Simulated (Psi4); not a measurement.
# AlH3Br− (SMILES [AlH3-][Br]) at BP86/pcseg-3 (density fitting, sweep point 4)

Aim: the vertical electron affinity of AlH3Br− at BP86/pcseg-3 (density fitting, sweep point 4), from 2 runs. 

Program for the calculation: Psi4 1.11.

## 1. Starting point

AlH3Br−: 5 atoms, total charge -1, spin state singlet. As SMILES, `[AlH3-][Br]`. Geometry: a GFN2-xTB relaxation, a rough one for these elements and not checked as a minimum.

Bond lengths: Al1–Br2 2.304 Å, Al1–H3 1.604 Å, Al1–H4 1.604 Å, Al1–H5 1.604 Å. Angles: Br2–Al1–H3 106.9°, Br2–Al1–H4 106.9°, Br2–Al1–H5 106.9°, H3–Al1–H4 112.0°, H3–Al1–H5 111.9°, H4–Al1–H5 111.9°.

## 2. The energy at BP86/pcseg-3 (density fitting, sweep point 4)

File input.dat:

```
memory 1600 mb

molecule molecule1 {
  -1 1
  Al     0.21144146    -0.00291018    -0.26907810
  Br    -2.48421507     0.03866380     3.15072147
  H      0.25341227     2.81111879    -1.39505252
  H     -0.91373927    -2.00048297    -2.25164647
  H      2.93310061    -0.84638943     0.76505562
  units bohr
  symmetry c1
}

set basis pcseg-3
set puream true
set scf_type df
set dft_radial_points 99
set dft_spherical_points 590

energy('bp86')
print_variables()
```

Launch:

```sh
$ psi4 -n 1 input.dat output.dat
```

output.dat:

```text
[...]
  Running in c1 symmetry.
[...]
  Nuclear repulsion =  135.491188509525500
[...]
  Multiplicity = 1
[...]
  Nalpha       = 26
  Nbeta        = 26
[...]
    Number of basis functions: 231
[...]
   @DF-RKS iter   1: -2818.31970403621744   -1.26517e+00   7.72733e-03 DIIS/ADIIS
[...]
   @DF-RKS iter   8: -2818.87878433235437   -1.62859e-07   6.89071e-07 DIIS
[...]
    Orbital Energies [Eh]
    ---------------------
    Doubly Occupied:
       1A   -480.840839     2A    -61.567281     3A    -55.472533
       4A    -55.471454     5A    -55.471454     6A    -55.176890
       7A     -8.200310     8A     -6.071888     9A     -6.068550
      10A     -6.068549    11A     -3.714869    12A     -2.318529
      13A     -2.314696    14A     -2.314691    15A     -2.275894
      16A     -2.274864    17A     -2.274863    18A     -2.272306
      19A     -2.272306    20A     -0.507594    21A     -0.193339
      22A     -0.104689    23A     -0.097226    24A     -0.097198
      25A     -0.054593    26A     -0.054532
[...]
  @DF-RKS Final Energy: -2818.87878433235437
   => Energetics <=
    Nuclear Repulsion Energy =            135.4911885095255002
    One-Electron Energy =               -4203.2531629772320230
    Two-Electron Energy =                1360.5350066749767848
    DFT Exchange-Correlation Energy =    -111.6518165396247184
    Empirical Dispersion Energy =           0.0000000000000000
    VV10 Nonlocal Energy =                  0.0000000000000000
    Total Energy =                      -2818.8787843323543711
[...]
 Multipole Moments:
 ------------------------------------------------------------------------------------
     Multipole            Electronic (a.u.)      Nuclear  (a.u.)        Total (a.u.)
 ------------------------------------------------------------------------------------
 L = 1.  Multiply by 2.5417464519 to convert [e a0] to [Debye]
 Dipole X            :         -7.2974281            6.1247283           -1.1726998
 Dipole Y            :          0.1139594           -0.0953854            0.0185740
 Dipole Z            :          9.2539901           -7.7678255            1.4861646
 Magnitude           :                                                    1.8932129
[...]
```

It took 19 s on 1 thread of Intel Xeon Platinum 8488C (Sapphire Rapids), shared host; peak memory 1.2 GiB.

## 3. Doublet [AlH3Br]2−

File calc.in:

```
memory 1.6 GB

molecule geom {
  -2 2
  Al     0.21144146    -0.00291018    -0.26907810
  Br    -2.48421507     0.03866380     3.15072147
  H      0.25341227     2.81111879    -1.39505252
  H     -0.91373927    -2.00048297    -2.25164647
  H      2.93310061    -0.84638943     0.76505562
  units bohr
  symmetry c1
}

set {
  reference            uks
  puream               true
  scf_type             df
  dft_radial_points    99
  dft_spherical_points 590
  maxiter              150
}

e = energy("bp86/pcseg-3")
```

Launch:

```sh
$ psi4 calc.in calc.out -n 1
```

calc.out:

```text
[...]
  Running in c1 symmetry.
[...]
  Nuclear repulsion =  135.491188509525500
[...]
  Multiplicity = 2
[...]
  Nalpha       = 27
  Nbeta        = 26
[...]
    Number of basis functions: 231
[...]
   @DF-UKS iter   1: -2817.87341966121312   -8.18885e-01   8.04833e-03 DIIS/ADIIS
[...]
   @DF-UKS iter  10: -2818.71542984586949   -1.12683e-07   2.32438e-07 DIIS
[...]
   @S^2 Observed:                7.502791179E-01
[...]
    Orbital Energies [Eh]
    ---------------------
    Alpha Occupied:
       1A   -480.716909     2A    -61.443233     3A    -55.348443
       4A    -55.347457     5A    -55.347456     6A    -55.047856
       7A     -8.076143     8A     -5.947557     9A     -5.944474
      10A     -5.944473    11A     -3.585430    12A     -2.189146
      13A     -2.185270    14A     -2.185265    15A     -2.151618
      16A     -2.150652    17A     -2.150651    18A     -2.148271
      19A     -2.148270    20A     -0.382679    21A     -0.064819
      22A      0.022077    23A      0.028135    24A      0.028156
      25A      0.073717    26A      0.073777    27A      0.206557
    Alpha Virtual:
[...]
  @DF-UKS Final Energy: -2818.71542984586949
   => Energetics <=
    Nuclear Repulsion Energy =            135.4911885095255002
    One-Electron Energy =               -4209.6262385535410431
    Two-Electron Energy =                1367.1554667068267008
    DFT Exchange-Correlation Energy =    -111.7358465086805239
    Empirical Dispersion Energy =           0.0000000000000000
    VV10 Nonlocal Energy =                  0.0000000000000000
    Total Energy =                      -2818.7154298458694939
[...]
 Multipole Moments:
 ------------------------------------------------------------------------------------
     Multipole            Electronic (a.u.)      Nuclear  (a.u.)        Total (a.u.)
 ------------------------------------------------------------------------------------
 L = 1.  Multiply by 2.5417464519 to convert [e a0] to [Debye]
 Dipole X            :         -9.8157167            6.1247283           -3.6909884
 Dipole Y            :          0.1489836           -0.0953854            0.0535982
 Dipole Z            :         12.4547396           -7.7678255            4.6869141
 Magnitude           :                                                    5.9660231
[...]
```

Wall time 34 s (1 thread of Intel Xeon Platinum 8488C (Sapphire Rapids), shared host); peak memory 1.2 GiB.

## 4. Results

Level: BP86/pcseg-3 (density fitting, sweep point 4).

| quantity | value |
| --- | --- |
| singlet AlH3Br−: total energy | -2818.87878 Eh |
| singlet AlH3Br−: HOMO energy | -1.48 eV |
| singlet AlH3Br−: LUMO energy | 3.60 eV |
| singlet AlH3Br−: HOMO–LUMO gap (to an unbound level, set by the basis) | 5.09 eV |
| doublet [AlH3Br]2−: total energy | -2818.71543 Eh |
| doublet [AlH3Br]2−: HOMO energy (highest over α and β) | 5.62 eV |
| doublet [AlH3Br]2−: LUMO energy (lowest over α and β) | 6.20 eV |
| doublet [AlH3Br]2−: ⟨S²⟩ | 0.750 |
| vertical electron affinity (to the doublet dianion) | -4.445 eV |

The dianion lies 4.45 eV (429 kJ/mol) above the anion: the electron isn't bound at this level, and such a value depends on the basis. Without diffuse functions anions come out too high. 
